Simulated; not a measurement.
# F started in the widest void in zincblende SiC, 65 atoms, charge −1

How high is the barrier for this jump? The start is relaxed, a band joins it to the far end, and PBEsol and HSE06 are the levels used.

Program: an electronic-structure code, PAW, plane waves. These are calculated values, not measurements.

**1. The system as built**

65 atoms (32 Si, 32 C, 1 F); a = 8.714 Å, b = 8.714 Å, c = 8.714 Å, α = 90.00°, β = 90.00°, γ = 90.00°. All atoms were shaken off their sites by about 0.02 Å along each axis. Defect site 1: (0.500, 0.500, 0.750).

Plan of the steps: (2) PBEsol relaxation at the single k point (¼, ¼, ¼), on 1 × NVIDIA GB300 Max-Q with 8 threads of Arm Neoverse-V2; (3) HSE06 single point at the single k point (¼, ¼, ¼), on 1 × NVIDIA GB300 Max-Q with 8 threads of Arm Neoverse-V2; (4) PBEsol band at the single k point (¼, ¼, ¼), on 1 × NVIDIA GB300 Max-Q with 8 threads of Arm Neoverse-V2; (5) HSE06 single point at the single k point (¼, ¼, ¼), on 1 × NVIDIA GB300 Max-Q with 8 threads of Arm Neoverse-V2.

**2. Relaxing the atoms with PBEsol**

The input, in.yaml:

```yaml
crystal:
  lattice:
    - [8.713706, 0.000000, 0.000000]
    - [0.000000, 8.713706, 0.000000]
    - [0.000000, 0.000000, 8.713706]
  atoms:
    - { symbol: Si, position: [0.002049, 0.999601, 0.000566] }
    - { symbol: Si, position: [0.997184, 0.001173, 0.498999] }
    - { symbol: Si, position: [0.000211, 0.496819, 0.000886] }
    - { symbol: Si, position: [0.996087, 0.501011, 0.499953] }
    - { symbol: Si, position: [0.497583, 0.002110, 0.001475] }
    - { symbol: Si, position: [0.499124, 0.997493, 0.498444] }
    - { symbol: Si, position: [0.498872, 0.497103, 0.000000] }
    - { symbol: Si, position: [0.502898, 0.500059, 0.501170] }
    - { symbol: Si, position: [0.252090, 0.251113, 0.001106] }
    - { symbol: Si, position: [0.248527, 0.249387, 0.501051] }
    - { symbol: Si, position: [0.246777, 0.747602, 0.000362] }
    - { symbol: Si, position: [0.250257, 0.746569, 0.498652] }
    - { symbol: Si, position: [0.751734, 0.252381, 0.005482] }
    - { symbol: Si, position: [0.751585, 0.246877, 0.495685] }
    - { symbol: Si, position: [0.745444, 0.748768, 0.998095] }
    - { symbol: Si, position: [0.750249, 0.749510, 0.500945] }
    - { symbol: Si, position: [0.251213, 0.999817, 0.250212] }
    - { symbol: Si, position: [0.246659, 0.998585, 0.751447] }
    - { symbol: Si, position: [0.251210, 0.499355, 0.248819] }
    - { symbol: Si, position: [0.250996, 0.499256, 0.750106] }
    - { symbol: Si, position: [0.750225, 0.000896, 0.245630] }
    - { symbol: Si, position: [0.745252, 0.997496, 0.752493] }
    - { symbol: Si, position: [0.745798, 0.496168, 0.253053] }
    - { symbol: Si, position: [0.750830, 0.499554, 0.750178] }
    - { symbol: Si, position: [0.996505, 0.249026, 0.251754] }
    - { symbol: Si, position: [0.999015, 0.249466, 0.749700] }
    - { symbol: Si, position: [0.998366, 0.751025, 0.250010] }
    - { symbol: Si, position: [0.998982, 0.751841, 0.752410] }
    - { symbol: Si, position: [0.502141, 0.252417, 0.250385] }
    - { symbol: Si, position: [0.497439, 0.251372, 0.755232] }
    - { symbol: Si, position: [0.503514, 0.749902, 0.250819] }
    - { symbol: Si, position: [0.497735, 0.749506, 0.750176] }
    - { symbol: C, position: [0.122941, 0.123522, 0.126444] }
    - { symbol: C, position: [0.122361, 0.124035, 0.623663] }
    - { symbol: C, position: [0.123407, 0.626619, 0.126389] }
    - { symbol: C, position: [0.127459, 0.622981, 0.629397] }
    - { symbol: C, position: [0.626258, 0.129955, 0.126965] }
    - { symbol: C, position: [0.627216, 0.127158, 0.622610] }
    - { symbol: C, position: [0.625417, 0.622298, 0.127076] }
    - { symbol: C, position: [0.626732, 0.622832, 0.627771] }
    - { symbol: C, position: [0.374789, 0.373326, 0.125928] }
    - { symbol: C, position: [0.372189, 0.375708, 0.628248] }
    - { symbol: C, position: [0.377174, 0.873411, 0.121411] }
    - { symbol: C, position: [0.373276, 0.877835, 0.623643] }
    - { symbol: C, position: [0.874358, 0.374794, 0.125788] }
    - { symbol: C, position: [0.875495, 0.376755, 0.627802] }
    - { symbol: C, position: [0.874398, 0.875778, 0.125686] }
    - { symbol: C, position: [0.873985, 0.874014, 0.626941] }
    - { symbol: C, position: [0.372147, 0.129814, 0.374322] }
    - { symbol: C, position: [0.372282, 0.121526, 0.875581] }
    - { symbol: C, position: [0.374422, 0.630262, 0.378712] }
    - { symbol: C, position: [0.372771, 0.623909, 0.875946] }
    - { symbol: C, position: [0.874709, 0.122632, 0.375095] }
    - { symbol: C, position: [0.872930, 0.124760, 0.877118] }
    - { symbol: C, position: [0.875755, 0.624018, 0.375972] }
    - { symbol: C, position: [0.871009, 0.629456, 0.875111] }
    - { symbol: C, position: [0.126357, 0.382460, 0.371357] }
    - { symbol: C, position: [0.125624, 0.375133, 0.878218] }
    - { symbol: C, position: [0.122401, 0.873125, 0.373413] }
    - { symbol: C, position: [0.123510, 0.879119, 0.877821] }
    - { symbol: C, position: [0.622111, 0.375141, 0.376675] }
    - { symbol: C, position: [0.622974, 0.378083, 0.877340] }
    - { symbol: C, position: [0.624581, 0.876388, 0.372368] }
    - { symbol: C, position: [0.625222, 0.874130, 0.873431] }
    - { symbol: F, position: [0.499593, 0.497911, 0.750198] }
  symmetry: { detect: false }
kpoints:
  mp_grid: { grid: [1, 1, 1], shift: [0.25, 0.25, 0.25] }
hamiltonian:
  xc: pbesol
total_charge: -1
scf:
  occupations: { method: fermi_dirac, width: 0.01 }
relax:
  f_tol: 0.03
  max_steps: 80
  escape_saddle: false
  adjacent_minimum: "off"
output:
  forces: true
  eigenvalues: true
  populations: true
  charged_corrections: { epsilon: 9.7 }
```

Started as:

```console
$ dft run in.yaml --threads 8 --pin off --max-ram 118750MiB --runs-dir r --events-out ev --progress --plain --backend cuda --devices 0,
```

The log of this run was not kept. Its report gave:

| item | value |
| --- | --- |
| plane waves | 13037 |
| k points | 1 |
| bands | 197 |
| electrons | 264 |
| SCF iterations of the last step | 5 |
| free energy (eV) | -28584.5008 |
| E at zero smearing (eV) | -28584.5008 |
| Fermi energy (eV) | 10.546 |
| largest force (eV/Å) | 0.019 on atom 15 |
| monopole term (eV) | 0.242 |

It took 12 s on 1 × NVIDIA GB300 Max-Q with 8 threads of Arm Neoverse-V2, shared host; peak host memory 1.8 GiB.

The walk:

```
accepted step  energy change (eV)  largest force component (eV/Å)  SCF cycles
            1               0.000                           3.668           6
            2              -2.318                           1.786           6
            3              -2.884                           0.281           6
            4              -2.907                           0.246           5
            5              -2.986                           0.475           6
            6              -3.177                           0.700           6
            7              -3.473                           0.917           6
            8              -3.858                           1.094           6
            9              -4.310                           1.219           6
           10              -4.790                           1.184           6
           11              -5.334                           1.066           6
           12              -5.760                           0.722           6
           13              -6.096                           0.478           6
           14              -6.157                           0.039           5
           15              -6.157                           0.039           4
           16              -6.158                           0.012           5
```

Largest shifts, less the median shift:

```csv
atom,shift (Å),dx,dy,dz
F65,1.894,1.086,1.103,1.091
C56,0.137,0.130,-0.042,0.004
C62,0.130,0.013,-0.129,-0.014
C40,0.121,-0.019,0.017,-0.118
C64,0.107,-0.007,0.105,0.019
C39,0.091,-0.009,0.021,0.088
C52,0.085,-0.085,0.008,-0.002
C57,0.082,-0.017,-0.071,0.037
```

Neighbours of the placed atom F65, before and after:

| atom | before (Å) | after (Å) | own shift (Å) |
| --- | --- | --- | --- |
| Si15 | 3.746 | 1.898 | 0.026 |
| Si7 | 2.177 | 1.901 | 0.021 |
| Si32 | 2.192 | 1.901 | 0.024 |
| Si24 | 2.189 | 1.901 | 0.036 |
| C62 | 1.864 | 2.276 | 0.144 |
| C52 | 1.905 | 2.276 | 0.103 |
| C40 | 1.884 | 2.276 | 0.138 |
| C56 | 3.602 | 2.280 | 0.126 |

At the single k point (¼, ¼, ¼) the filled levels end at 9.407 eV and the empty ones begin at 11.686 eV, a spacing of 2.28 eV.

**3. HSE06 on the final geometry**

The input, in.yaml:

```yaml
crystal:
  lattice:
    - [8.713706, 0.000000, 0.000000]
    - [0.000000, 8.713706, 0.000000]
    - [0.000000, 0.000000, 8.713706]
  atoms:
    - { symbol: Si, position: [0.997501, 0.998259, 0.998565] }
    - { symbol: Si, position: [0.997152, 0.997904, 0.498597] }
    - { symbol: Si, position: [0.999860, 0.497551, 0.998826] }
    - { symbol: Si, position: [0.997596, 0.497951, 0.498280] }
    - { symbol: Si, position: [0.496791, 0.000624, 0.998822] }
    - { symbol: Si, position: [0.497185, 0.998361, 0.498275] }
    - { symbol: Si, position: [0.496421, 0.497172, 0.999753] }
    - { symbol: Si, position: [0.496982, 0.497743, 0.496071] }
    - { symbol: Si, position: [0.246963, 0.247725, 0.998700] }
    - { symbol: Si, position: [0.247392, 0.248161, 0.498744] }
    - { symbol: Si, position: [0.244462, 0.748327, 0.998915] }
    - { symbol: Si, position: [0.246964, 0.748117, 0.498314] }
    - { symbol: Si, position: [0.747571, 0.245217, 0.998906] }
    - { symbol: Si, position: [0.747359, 0.247716, 0.498302] }
    - { symbol: Si, position: [0.748092, 0.748848, 0.999435] }
    - { symbol: Si, position: [0.747566, 0.748329, 0.495801] }
    - { symbol: Si, position: [0.247256, 0.997912, 0.248493] }
    - { symbol: Si, position: [0.246934, 0.998359, 0.748529] }
    - { symbol: Si, position: [0.246934, 0.497945, 0.248945] }
    - { symbol: Si, position: [0.244728, 0.497751, 0.748332] }
    - { symbol: Si, position: [0.747225, 0.998256, 0.248835] }
    - { symbol: Si, position: [0.747490, 0.000623, 0.748125] }
    - { symbol: Si, position: [0.747481, 0.497547, 0.251206] }
    - { symbol: Si, position: [0.748412, 0.497169, 0.747755] }
    - { symbol: Si, position: [0.997144, 0.248011, 0.248491] }
    - { symbol: Si, position: [0.997603, 0.247697, 0.748528] }
    - { symbol: Si, position: [0.997502, 0.747985, 0.248842] }
    - { symbol: Si, position: [0.999867, 0.748241, 0.748133] }
    - { symbol: Si, position: [0.497185, 0.247695, 0.248942] }
    - { symbol: Si, position: [0.496985, 0.245482, 0.748323] }
    - { symbol: Si, position: [0.496782, 0.748241, 0.251209] }
    - { symbol: Si, position: [0.496414, 0.749174, 0.747758] }
    - { symbol: C, position: [0.122367, 0.123140, 0.124059] }
    - { symbol: C, position: [0.122465, 0.123237, 0.623438] }
    - { symbol: C, position: [0.122395, 0.623096, 0.125741] }
    - { symbol: C, position: [0.122522, 0.623206, 0.621839] }
    - { symbol: C, position: [0.622328, 0.123168, 0.125741] }
    - { symbol: C, position: [0.622436, 0.123292, 0.621833] }
    - { symbol: C, position: [0.622480, 0.623249, 0.135370] }
    - { symbol: C, position: [0.622575, 0.623351, 0.612463] }
    - { symbol: C, position: [0.371136, 0.371907, 0.125218] }
    - { symbol: C, position: [0.372584, 0.373354, 0.623928] }
    - { symbol: C, position: [0.372275, 0.873202, 0.123772] }
    - { symbol: C, position: [0.371135, 0.874647, 0.622476] }
    - { symbol: C, position: [0.872421, 0.373043, 0.123768] }
    - { symbol: C, position: [0.873870, 0.371902, 0.622474] }
    - { symbol: C, position: [0.873605, 0.874372, 0.124944] }
    - { symbol: C, position: [0.872428, 0.873195, 0.623617] }
    - { symbol: C, position: [0.372092, 0.123243, 0.373815] }
    - { symbol: C, position: [0.370493, 0.123293, 0.873779] }
    - { symbol: C, position: [0.370491, 0.623205, 0.373871] }
    - { symbol: C, position: [0.361112, 0.623355, 0.873922] }
    - { symbol: C, position: [0.872714, 0.123133, 0.373708] }
    - { symbol: C, position: [0.874399, 0.123166, 0.873668] }
    - { symbol: C, position: [0.874391, 0.623100, 0.373737] }
    - { symbol: C, position: [0.884014, 0.623246, 0.873823] }
    - { symbol: C, position: [0.122459, 0.372864, 0.373812] }
    - { symbol: C, position: [0.122522, 0.371266, 0.873780] }
    - { symbol: C, position: [0.122373, 0.873488, 0.373713] }
    - { symbol: C, position: [0.122394, 0.875167, 0.873672] }
    - { symbol: C, position: [0.622434, 0.371259, 0.373867] }
    - { symbol: C, position: [0.622582, 0.361879, 0.873921] }
    - { symbol: C, position: [0.622322, 0.875169, 0.373737] }
    - { symbol: C, position: [0.622481, 0.884786, 0.873818] }
    - { symbol: F, position: [0.622307, 0.623072, 0.873659] }
  symmetry: { detect: false }
kpoints:
  mp_grid: { grid: [1, 1, 1], shift: [0.25, 0.25, 0.25] }
hamiltonian:
  xc: hse06
total_charge: -1
scf:
  occupations: { method: fermi_dirac, width: 0.01 }
output:
  forces: true
  eigenvalues: true
  populations: true
  charged_corrections: { epsilon: 9.7 }
  eigenstates: { kpoints: [[0.25, 0.25, 0.25]], e_range: [-6.0, 6.0], localisation: true }
```

Started as:

```console
$ dft run in.yaml --threads 8 --pin off --max-ram 118750MiB --runs-dir r --events-out ev --progress --plain --backend cuda --devices 0,
```

From the report of the run (the log itself wasn't saved):

| item | value |
| --- | --- |
| plane waves | 13037 |
| k points | 1 |
| bands | 197 |
| electrons | 264 |
| SCF iterations | 16 |
| outer exchange loops | 2 |
| free energy (eV) | -29202.6468 |
| E at zero smearing (eV) | -29202.6468 |
| Fermi energy (eV) | 10.490 |
| largest force (eV/Å) | 0.247 on atom 15 |
| monopole term (eV) | 0.242 |

Wall time 11 s (1 × NVIDIA GB300 Max-Q with 8 threads of Arm Neoverse-V2, shared host); peak host memory 2.7 GiB.

Top filled level 8.812 eV, lowest empty level 12.169 eV: 3.36 eV apart at the single k point (¼, ¼, ¼).

The states next to the gap (eigenstates.tsv), from the top filled level:

```
level (eV)  spin  filling  atoms sharing it  main element  its share  largest atom
     -0.47  both     2.00              44.2             C       0.75             –
     -0.44  both     2.00              43.6             C       0.75             –
     -0.44  both     2.00              43.6             C       0.75             –
      0.00  both     2.00              47.8             C       0.76             –
      0.00  both     2.00              47.8             C       0.76             –
      3.36  both     0.00              60.8            Si       0.61             –
      3.36  both     0.00              60.8            Si       0.61             –
      3.79  both     0.00              56.8            Si       0.60             –
```

On these atoms HSE06 leaves forces up to 0.25 eV/Å (on Si15), as they were relaxed at another level of theory (and may have been on other k points).

**4. Nudged elastic band for the jump**

in.yaml, as its differences from that of step 3:

```diff
@@ -75,3 +75,3 @@
 hamiltonian:
-  xc: hse06
+  xc: pbesol
 total_charge: -1
@@ -79,7 +79,72 @@
   occupations: { method: fermi_dirac, width: 0.01 }
-output:
-  forces: true
-  eigenvalues: true
-  populations: true
-  charged_corrections: { epsilon: 9.7 }
-  eigenstates: { kpoints: [[0.25, 0.25, 0.25]], e_range: [-6.0, 6.0], localisation: true }
+neb:
+  images: 5
+  f_tol: 0.06
+  max_iterations: 90
+  relax_end_points: true
+  final_atoms:
+    - { symbol: Si, position: [0.997501, 0.998259, 0.998565] }
+    - { symbol: Si, position: [0.997152, 0.997904, 0.498597] }
+    - { symbol: Si, position: [0.999860, 0.497551, 0.998826] }
+    - { symbol: Si, position: [0.997596, 0.497951, 0.498280] }
+    - { symbol: Si, position: [0.496791, 0.000624, 0.998822] }
+    - { symbol: Si, position: [0.497185, 0.998361, 0.498275] }
+    - { symbol: Si, position: [0.496421, 0.497172, 0.999753] }
+    - { symbol: Si, position: [0.496982, 0.497743, 0.496071] }
+    - { symbol: Si, position: [0.246963, 0.247725, 0.998700] }
+    - { symbol: Si, position: [0.247392, 0.248161, 0.498744] }
+    - { symbol: Si, position: [0.244462, 0.748327, 0.998915] }
+    - { symbol: Si, position: [0.246964, 0.748117, 0.498314] }
+    - { symbol: Si, position: [0.747571, 0.245217, 0.998906] }
+    - { symbol: Si, position: [0.747359, 0.247716, 0.498302] }
+    - { symbol: Si, position: [0.748092, 0.748848, 0.999435] }
+    - { symbol: Si, position: [0.747566, 0.748329, 0.495801] }
+    - { symbol: Si, position: [0.247256, 0.997912, 0.248493] }
+    - { symbol: Si, position: [0.246934, 0.998359, 0.748529] }
+    - { symbol: Si, position: [0.246934, 0.497945, 0.248945] }
+    - { symbol: Si, position: [0.244728, 0.497751, 0.748332] }
+    - { symbol: Si, position: [0.747225, 0.998256, 0.248835] }
+    - { symbol: Si, position: [0.747490, 0.000623, 0.748125] }
+    - { symbol: Si, position: [0.747481, 0.497547, 0.251206] }
+    - { symbol: Si, position: [0.748412, 0.497169, 0.747755] }
+    - { symbol: Si, position: [0.997144, 0.248011, 0.248491] }
+    - { symbol: Si, position: [0.997603, 0.247697, 0.748528] }
+    - { symbol: Si, position: [0.997502, 0.747985, 0.248842] }
+    - { symbol: Si, position: [0.999867, 0.748241, 0.748133] }
+    - { symbol: Si, position: [0.497185, 0.247695, 0.248942] }
+    - { symbol: Si, position: [0.496985, 0.245482, 0.748323] }
+    - { symbol: Si, position: [0.496782, 0.748241, 0.251209] }
+    - { symbol: Si, position: [0.496414, 0.749174, 0.747758] }
+    - { symbol: C, position: [0.122367, 0.123140, 0.124059] }
+    - { symbol: C, position: [0.122465, 0.123237, 0.623438] }
+    - { symbol: C, position: [0.122395, 0.623096, 0.125741] }
+    - { symbol: C, position: [0.122522, 0.623206, 0.621839] }
+    - { symbol: C, position: [0.622328, 0.123168, 0.125741] }
+    - { symbol: C, position: [0.622436, 0.123292, 0.621833] }
+    - { symbol: C, position: [0.622480, 0.623249, 0.135370] }
+    - { symbol: C, position: [0.622575, 0.623351, 0.612463] }
+    - { symbol: C, position: [0.371136, 0.371907, 0.125218] }
+    - { symbol: C, position: [0.372584, 0.373354, 0.623928] }
+    - { symbol: C, position: [0.372275, 0.873202, 0.123772] }
+    - { symbol: C, position: [0.371135, 0.874647, 0.622476] }
+    - { symbol: C, position: [0.872421, 0.373043, 0.123768] }
+    - { symbol: C, position: [0.873870, 0.371902, 0.622474] }
+    - { symbol: C, position: [0.873605, 0.874372, 0.124944] }
+    - { symbol: C, position: [0.872428, 0.873195, 0.623617] }
+    - { symbol: C, position: [0.372092, 0.123243, 0.373815] }
+    - { symbol: C, position: [0.370493, 0.123293, 0.873779] }
+    - { symbol: C, position: [0.370491, 0.623205, 0.373871] }
+    - { symbol: C, position: [0.361112, 0.623355, 0.873922] }
+    - { symbol: C, position: [0.872714, 0.123133, 0.373708] }
+    - { symbol: C, position: [0.874399, 0.123166, 0.873668] }
+    - { symbol: C, position: [0.874391, 0.623100, 0.373737] }
+    - { symbol: C, position: [0.884014, 0.623246, 0.873823] }
+    - { symbol: C, position: [0.122459, 0.372864, 0.373812] }
+    - { symbol: C, position: [0.122522, 0.371266, 0.873780] }
+    - { symbol: C, position: [0.122373, 0.873488, 0.373713] }
+    - { symbol: C, position: [0.122394, 0.875167, 0.873672] }
+    - { symbol: C, position: [0.622434, 0.371259, 0.373867] }
+    - { symbol: C, position: [0.622582, 0.361879, 0.873921] }
+    - { symbol: C, position: [0.622322, 0.875169, 0.373737] }
+    - { symbol: C, position: [0.622481, 0.884786, 0.873818] }
+    - { symbol: F, position: [0.747307, 0.748072, 0.748659] }
```

Started as:

```console
$ dft run in.yaml --threads 8 --pin off --max-ram 118750MiB --runs-dir r --events-out ev --progress --plain --backend cuda --devices 0,
```

The log of this run was not kept. Its report gave:

```csv
item,value
plane waves,13037
k points,1
bands,197
electrons,264
SCF iterations of the last step,6
free energy (eV),-28581.3280
E at zero smearing (eV),-28581.3280
Fermi energy (eV),10.765
largest force (eV/Å),0.039 on atom 15
```

Run time: 36 s. Hardware: 1 × NVIDIA GB300 Max-Q with 8 threads of Arm Neoverse-V2, shared host; peak host memory 2.1 GiB.

Images of the final band:

```
image  path (Å)  energy (eV)  F65: x      y  z (Å)
    0      0.00        0.000   5.423  5.429  7.613
    1      0.61        0.812   5.733  5.740  7.335
    2      1.22        2.399   6.094  6.101  7.046
    3      1.83        3.173   6.473  6.479  6.853
    4      2.47        2.452   6.872  6.879  7.005
    5      3.12        0.876   7.254  7.260  7.303
    6      3.76        0.000   7.584  7.591  7.596
```

At the highest image the nearest atoms to F65 are Si15 at 1.78 Å, C64 at 2.01 Å, C56 at 2.01 Å, C40 at 2.15 Å, C48 at 2.18 Å.

The barrier read from these images is 3.17 eV, at the single k point (¼, ¼, ¼) in a cell of 65 atoms; the order of the top was left open.

(Part 1 of 2 ends here.)
